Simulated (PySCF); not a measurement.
# C₃H₇NSi: core binding energies at several levels of theory, part 2 of 4

PySCF 2.14.0. Atoms count from 0.

**5. Core holes by ΔSCF: PBE0, X2C**

Job settings and geometry (Å):

```
{"job": {"kind": "xps", "xc": "PBE0"}, "charge": 0, "multiplicity": 1}
C     -2.463392     0.839683     0.448685
C     -1.615129    -0.068057    -0.049784
C     -0.163644     0.081200     0.050469
N      0.646146    -0.777140    -0.420999
Si     2.388390    -0.661743    -0.349264
H     -3.546599     0.721091     0.369410
H     -2.094940     1.737592     0.956276
H     -1.967914    -0.969972    -0.559911
H      0.168696     1.008193     0.573488
H      2.915998    -1.871207     0.346678
H      2.858253     0.569151     0.375441
H      2.917695    -0.639284    -1.744205
```

Method: delta-SCF UKS PBE0, pcX-2 on the ionised atom, pcseg-1 elsewhere, spin-free X2C.

Log:

```text
ground state, core basis on atom 0 (C), 140 functions
  cycle   1  E = -462.96692587  |g| = 3.74e-01
  cycle   2  E = -462.91214552  |g| = 6.21e-01
  cycle   3  E = -462.99924086  |g| = 1.04e-01
  cycle   4  E = -463.00177834  |g| = 3.14e-02
  cycle   5  E = -463.00202660  |g| = 9.69e-03
  cycle   6  E = -463.00205130  |g| = 2.32e-03
  cycle   7  E = -463.00205258  |g| = 3.81e-04
  E(ground) = -463.00212689 Eh
hole in C 1s of atom 0
  cycle   1  E = -451.75640000  |g| = 1.51e+00
  cycle   2  E = -450.61119374  |g| = 1.93e+00
  cycle   3  E = -452.10284819  |g| = 6.49e-01
  cycle   4  E = -452.25460574  |g| = 4.19e-01
  cycle   5  E = -452.33179488  |g| = 9.37e-02
  cycle   6  E = -452.33572348  |g| = 3.15e-02
  cycle   7  E = -452.33624565  |g| = 7.78e-03
  cycle   8  E = -452.33635203  |g| = 3.81e-03
  cycle   9  E = -452.33640412  |g| = 3.01e-03
  cycle  10  E = -452.33643077  |g| = 1.54e-03
  cycle  11  E = -452.33643936  |g| = 6.35e-04
  cycle  12  E = -452.33644040  |g| = 2.98e-04
  E(ion) = -452.33646258 Eh   <S^2> = 0.7857   hole on atom = 1.000   binding energy = 290.228 eV
ground state, core basis on atom 1 (C), 140 functions
  cycle   1  E = -463.00341413  |g| = 5.97e-02
  cycle   2  E = -463.00326828  |g| = 3.01e-02
  cycle   3  E = -463.00323215  |g| = 3.21e-02
  cycle   4  E = -463.00350035  |g| = 1.78e-03
  cycle   5  E = -463.00350165  |g| = 5.65e-04
  cycle   6  E = -463.00350201  |g| = 1.19e-04
  E(ground) = -463.00356879 Eh
hole in C 1s of atom 1
  cycle   1  E = -451.76237442  |g| = 1.52e+00
  cycle   2  E = -450.24052862  |g| = 2.08e+00
  cycle   3  E = -452.11219465  |g| = 5.86e-01
  cycle   4  E = -452.21638830  |g| = 4.81e-01
  cycle   5  E = -452.32437386  |g| = 8.19e-02
  cycle   6  E = -452.32755228  |g| = 2.97e-02
  cycle   7  E = -452.32803711  |g| = 1.07e-02
  cycle   8  E = -452.32818656  |g| = 5.81e-03
  cycle   9  E = -452.32828549  |g| = 4.09e-03
  cycle  10  E = -452.32836555  |g| = 2.11e-03
  cycle  11  E = -452.32838868  |g| = 9.95e-04
  cycle  12  E = -452.32839209  |g| = 4.05e-04
  E(ion) = -452.32842981 Eh   <S^2> = 0.7942   hole on atom = 1.000   binding energy = 290.485 eV
ground state, core basis on atom 2 (C), 140 functions
  cycle   1  E = -463.00399222  |g| = 6.04e-02
  cycle   2  E = -463.00395764  |g| = 2.40e-02
  cycle   3  E = -463.00398411  |g| = 2.15e-02
  cycle   4  E = -463.00408170  |g| = 5.85e-03
  cycle   5  E = -463.00408919  |g| = 3.15e-04
  E(ground) = -463.00417291 Eh
hole in C 1s of atom 2
  cycle   1  E = -451.71912158  |g| = 1.51e+00
  cycle   2  E = -450.42283362  |g| = 2.07e+00
  cycle   3  E = -452.17498001  |g| = 4.32e-01
  cycle   4  E = -452.24561540  |g| = 2.69e-01
  cycle   5  E = -452.27148887  |g| = 1.63e-01
  cycle   6  E = -452.28459279  |g| = 3.10e-02
  cycle   7  E = -452.28511692  |g| = 1.14e-02
  cycle   8  E = -452.28526204  |g| = 5.07e-03
  cycle   9  E = -452.28534936  |g| = 3.70e-03
  cycle  10  E = -452.28545993  |g| = 2.41e-03
  cycle  11  E = -452.28551121  |g| = 1.01e-03
  cycle  12  E = -452.28551922  |g| = 4.85e-04
  E(ion) = -452.28553074 Eh   <S^2> = 0.8128   hole on atom = 1.000   binding energy = 291.669 eV
ground state, core basis on atom 3 (N), 140 functions
  cycle   1  E = -463.01533481  |g| = 7.66e-02
  cycle   2  E = -463.01479904  |g| = 5.74e-02
  cycle   3  E = -463.01499405  |g| = 4.95e-02
  cycle   4  E = -463.01552884  |g| = 4.39e-03
  cycle   5  E = -463.01553401  |g| = 1.05e-03
  cycle   6  E = -463.01553346  |g| = 1.44e-04
  E(ground) = -463.01558401 Eh
hole in N 1s of atom 3
  cycle   1  E = -447.46570034  |g| = 1.87e+00
  cycle   2  E = -446.54642044  |g| = 2.18e+00
  cycle   3  E = -448.05681481  |g| = 5.14e-01
  cycle   4  E = -448.12051189  |g| = 3.49e-01
  cycle   5  E = -448.19174536  |g| = 9.03e-02
  cycle   6  E = -448.19525383  |g| = 2.37e-02
  cycle   7  E = -448.19555158  |g| = 6.57e-03
  cycle   8  E = -448.19557930  |g| = 2.76e-03
  cycle   9  E = -448.19558704  |g| = 1.22e-03
  cycle  10  E = -448.19559338  |g| = 5.13e-04
  cycle  11  E = -448.19559375  |g| = 2.21e-04
  E(ion) = -448.19556370 Eh   <S^2> = 0.7722   hole on atom = 1.000   binding energy = 403.273 eV
ground state, core basis on atom 4 (Si), 151 functions
  cycle   1  E = -463.06973187  |g| = 2.10e-01
  cycle   2  E = -463.06953704  |g| = 5.09e-02
  cycle   3  E = -463.06875918  |g| = 7.44e-02
  cycle   4  E = -463.06998507  |g| = 1.26e-02
  cycle   5  E = -463.07002056  |g| = 1.56e-03
  cycle   6  E = -463.07001966  |g| = 1.61e-04
  E(ground) = -463.07025601 Eh
hole in Si 1s of atom 4
  cycle   1  E = -394.21020143  |g| = 4.38e+00
  cycle   2  E = -394.61631078  |g| = 1.89e+00
  cycle   3  E = -395.11503404  |g| = 5.57e-01
  cycle   4  E = -395.26013721  |g| = 2.16e-01
  cycle   5  E = -395.28431664  |g| = 8.21e-02
  cycle   6  E = -395.28701058  |g| = 2.81e-02
  cycle   7  E = -395.28735495  |g| = 6.47e-03
  cycle   8  E = -395.28737458  |g| = 3.34e-03
  cycle   9  E = -395.28738071  |g| = 4.23e-04
  E(ion) = -395.28760009 Eh   <S^2> = 0.7519   hole on atom = 1.000   binding energy = 1844.460 eV
hole in Si 2p of atom 4
  cycle   1  E = -458.82122397  |g| = 1.22e+00
  cycle   2  E = -458.85370678  |g| = 9.20e-01
  cycle   3  E = -459.12622566  |g| = 1.94e-01
  cycle   4  E = -459.14630946  |g| = 7.45e-02
  cycle   5  E = -459.14840438  |g| = 4.33e-02
  cycle   6  E = -459.14920552  |g| = 9.88e-03
  cycle   7  E = -459.14925748  |g| = 1.90e-03
  cycle   8  E = -459.14926021  |g| = 1.07e-03
  cycle   9  E = -459.14926011  |g| = 2.63e-04
  E(ion) = -459.14950168 Eh   <S^2> = 0.7527   hole on atom = 1.002   binding energy = 106.689 eV
  2p3/2 = 106.466 eV   2p1/2 = 107.082 eV
```

Run time: 69 s. Hardware: 1 thread of Arm Neoverse N1, shared host; peak memory 0.55 GiB.

Binding energies by hole, beside the orbital energy of the ground state; the difference holds orbital relaxation and, for a density functional, its self-interaction error:

```csv
hole,stands for,environment,ΔSCF (eV; 2p as the shell's mean),−ε (eV),⟨S²⟩
C1s on C0,C0,terminal =CH2 carbon,290.23,279.0,0.786
C1s on C1,C1,alkene CH,290.49,278.9,0.794
C1s on C2,C2,C=N carbon,291.67,280.1,0.813
N1s on N3,N3,imine nitrogen,403.27,391.2,0.772
Si1s on Si4,Si4,"silicon bonded to N, 3 H",1844.46,1806.7,0.752
Si2p on Si4,Si4,"silicon bonded to N, 3 H",106.67,99.6,0.753
```

With the spin-orbit splitting: Si4 2p3/2 106.47, 2p1/2 107.08 eV. The table gives each 2p level as the mean over the whole 2p shell (two parts 2p3/2, one part 2p1/2), which differs a little from the single hole in the log.

**6. Core-electron binding energies: PBE, X2C**

Same as in step 5 but for these lines:

```diff
@@ -1,2 +1,2 @@
-{"job": {"kind": "xps", "xc": "PBE0"}, "charge": 0, "multiplicity": 1}
+{"job": {"kind": "xps", "xc": "PBE"}, "charge": 0, "multiplicity": 1}
 C     -2.463392     0.839683     0.448685
```

Level: delta-SCF UKS PBE, pcX-2 on the ionised atom, pcseg-1 elsewhere, spin-free X2C.

Log:

```text
ground state, core basis on atom 0 (C), 140 functions
  cycle   1  E = -462.90726695  |g| = 4.66e-01
  cycle   2  E = -462.73078718  |g| = 9.59e-01
  cycle   3  E = -462.94319919  |g| = 2.80e-01
  cycle   4  E = -462.96316972  |g| = 5.60e-02
  cycle   5  E = -462.96372885  |g| = 3.93e-02
  cycle   6  E = -462.96415667  |g| = 6.76e-03
  cycle   7  E = -462.96417166  |g| = 8.39e-04
  cycle   8  E = -462.96417189  |g| = 2.51e-04
  E(ground) = -462.96426975 Eh
hole in C 1s of atom 0
  cycle   1  E = -451.73309541  |g| = 1.52e+00
  cycle   2  E = -448.65724707  |g| = 2.60e+00
  cycle   3  E = -451.80177918  |g| = 9.47e-01
  cycle   4  E = -452.06246741  |g| = 7.07e-01
  cycle   5  E = -452.28842405  |g| = 2.10e-01
  cycle   6  E = -452.31071572  |g| = 7.34e-02
  cycle   7  E = -452.31304589  |g| = 4.12e-02
  cycle   8  E = -452.31391830  |g| = 5.67e-03
  cycle   9  E = -452.31393479  |g| = 3.19e-03
  cycle  10  E = -452.31394094  |g| = 7.97e-04
  cycle  11  E = -452.31394217  |g| = 2.80e-04
  E(ion) = -452.31397558 Eh   <S^2> = 0.7724   hole on atom = 1.000   binding energy = 289.809 eV
ground state, core basis on atom 1 (C), 140 functions
  cycle   1  E = -462.96509358  |g| = 7.43e-02
  cycle   2  E = -462.96443756  |g| = 5.37e-02
  cycle   3  E = -462.96388919  |g| = 6.89e-02
  cycle   4  E = -462.96517633  |g| = 1.21e-02
  cycle   5  E = -462.96521494  |g| = 2.76e-03
  cycle   6  E = -462.96521673  |g| = 3.68e-04
  E(ground) = -462.96530355 Eh
hole in C 1s of atom 1
  cycle   1  E = -451.73744993  |g| = 1.53e+00
  cycle   2  E = -448.59635877  |g| = 2.62e+00
  cycle   3  E = -451.80386760  |g| = 8.68e-01
  cycle   4  E = -451.53200426  |g| = 1.07e+00
  cycle   5  E = -452.25373671  |g| = 2.94e-01
  cycle   6  E = -452.29271161  |g| = 1.39e-01
  cycle   7  E = -452.30344352  |g| = 4.98e-02
  cycle   8  E = -452.30438714  |g| = 3.09e-02
  cycle   9  E = -452.30476684  |g| = 1.17e-02
  cycle  10  E = -452.30485232  |g| = 2.49e-03
  cycle  11  E = -452.30485760  |g| = 7.86e-04
  cycle  12  E = -452.30485893  |g| = 3.20e-04
  E(ion) = -452.30490960 Eh   <S^2> = 0.7740   hole on atom = 1.000   binding energy = 290.084 eV
ground state, core basis on atom 2 (C), 140 functions
  cycle   1  E = -462.96565641  |g| = 7.46e-02
  cycle   2  E = -462.96537619  |g| = 4.11e-02
  cycle   3  E = -462.96503479  |g| = 5.62e-02
  cycle   4  E = -462.96567122  |g| = 2.00e-02
  cycle   5  E = -462.96577383  |g| = 2.25e-03
  cycle   6  E = -462.96577158  |g| = 6.16e-04
  cycle   7  E = -462.96577271  |g| = 6.70e-05
  E(ground) = -462.96588295 Eh
hole in C 1s of atom 2
  cycle   1  E = -451.69885549  |g| = 1.53e+00
  cycle   2  E = -449.15809077  |g| = 2.55e+00
  cycle   3  E = -451.97792338  |g| = 6.92e-01
  cycle   4  E = -451.88748064  |g| = 8.15e-01
  cycle   5  E = -452.17957336  |g| = 3.72e-01
  cycle   6  E = -452.26453347  |g| = 7.59e-02
  cycle   7  E = -452.26470470  |g| = 6.65e-02
  cycle   8  E = -452.26761575  |g| = 1.04e-02
  cycle   9  E = -452.26767168  |g| = 2.74e-03
  cycle  10  E = -452.26767871  |g| = 1.16e-03
  cycle  11  E = -452.26768074  |g| = 4.39e-04
  E(ion) = -452.26770634 Eh   <S^2> = 0.7725   hole on atom = 1.000   binding energy = 291.112 eV
ground state, core basis on atom 3 (N), 140 functions
  cycle   1  E = -462.97674808  |g| = 9.55e-02
  cycle   2  E = -462.97423702  |g| = 1.09e-01
  cycle   3  E = -462.97481622  |g| = 9.69e-02
  cycle   4  E = -462.97696076  |g| = 1.81e-02
  cycle   5  E = -462.97705189  |g| = 2.55e-03
  cycle   6  E = -462.97705292  |g| = 3.66e-04
  E(ground) = -462.97708596 Eh
hole in N 1s of atom 3
  cycle   1  E = -447.43918948  |g| = 1.89e+00
  cycle   2  E = -445.60839738  |g| = 2.62e+00
  cycle   3  E = -447.86460179  |g| = 7.34e-01
  cycle   4  E = -447.86257007  |g| = 6.82e-01
  cycle   5  E = -448.15141022  |g| = 1.74e-01
  cycle   6  E = -448.16421656  |g| = 9.05e-02
  cycle   7  E = -448.16809538  |g| = 1.78e-02
  cycle   8  E = -448.16825331  |g| = 7.43e-03
  cycle   9  E = -448.16828245  |g| = 1.79e-03
  cycle  10  E = -448.16828561  |g| = 4.06e-04
  E(ion) = -448.16823196 Eh   <S^2> = 0.7659   hole on atom = 1.000   binding energy = 402.969 eV
ground state, core basis on atom 4 (Si), 151 functions
  cycle   1  E = -463.03224739  |g| = 2.69e-01
  cycle   2  E = -463.03160317  |g| = 7.46e-02
  cycle   3  E = -463.02698964  |g| = 1.53e-01
  cycle   4  E = -463.03226241  |g| = 3.66e-02
  cycle   5  E = -463.03260158  |g| = 6.53e-03
  cycle   6  E = -463.03261351  |g| = 1.84e-03
  cycle   7  E = -463.03261401  |g| = 6.00e-04
  cycle   8  E = -463.03261349  |g| = 1.28e-04
  E(ground) = -463.03291956 Eh
hole in Si 1s of atom 4
  cycle   1  E = -394.20603436  |g| = 4.42e+00
  cycle   2  E = -392.21728906  |g| = 2.73e+00
  cycle   3  E = -384.60363948  |g| = 3.19e+00
  cycle   4  E = -395.10681773  |g| = 5.87e-01
  cycle   5  E = -394.95579293  |g| = 8.04e-01
  cycle   6  E = -395.26399887  |g| = 2.19e-01
  cycle   7  E = -395.29085096  |g| = 5.72e-02
  cycle   8  E = -395.29115160  |g| = 5.20e-02
  cycle   9  E = -395.29282166  |g| = 8.80e-03
  cycle  10  E = -395.29286441  |g| = 3.96e-03
  cycle  11  E = -395.29287330  |g| = 1.25e-03
  cycle  12  E = -395.29287351  |g| = 2.04e-04
  E(ion) = -395.29316121 Eh   <S^2> = 0.7515   hole on atom = 1.000   binding energy = 1843.293 eV
hole in Si 2p of atom 4
  cycle   1  E = -458.79274395  |g| = 1.23e+00
  cycle   2  E = -457.83264599  |g| = 1.56e+00
  cycle   3  E = -458.84352272  |g| = 6.40e-01
  cycle   4  E = -459.07092734  |g| = 3.33e-01
  cycle   5  E = -459.09343729  |g| = 2.49e-01
  cycle   6  E = -459.12154201  |g| = 6.23e-02
  cycle   7  E = -459.12360504  |g| = 3.14e-02
  cycle   8  E = -459.12413569  |g| = 4.67e-03
  cycle   9  E = -459.12414526  |g| = 2.66e-03
  cycle  10  E = -459.12414850  |g| = 5.34e-04
  cycle  11  E = -459.12414968  |g| = 1.34e-04
  E(ion) = -459.12446305 Eh   <S^2> = 0.7518   hole on atom = 1.002   binding energy = 106.355 eV
  2p3/2 = 106.124 eV   2p1/2 = 106.748 eV
```

Wall time 38 s (1 thread of Arm Neoverse N1, shared host); peak memory 0.55 GiB.

Binding energies by hole, beside the orbital energy of the ground state; the difference holds orbital relaxation and, for a density functional, its self-interaction error:

```csv
hole,stands for,environment,ΔSCF (eV; 2p as the shell's mean),−ε (eV),⟨S²⟩
C1s on C0,C0,terminal =CH2 carbon,289.81,269.7,0.772
C1s on C1,C1,alkene CH,290.08,269.6,0.774
C1s on C2,C2,C=N carbon,291.11,270.7,0.773
N1s on N3,N3,imine nitrogen,402.97,380.4,0.766
Si1s on Si4,Si4,"silicon bonded to N, 3 H",1843.29,1783.6,0.751
Si2p on Si4,Si4,"silicon bonded to N, 3 H",106.33,94.1,0.752
```

With the spin-orbit splitting: Si4 2p3/2 106.12, 2p1/2 106.75 eV. The table gives each 2p level as the mean over the whole 2p shell (two parts 2p3/2, one part 2p1/2), which differs a little from the single hole in the log.

[end of part 2 of 4]
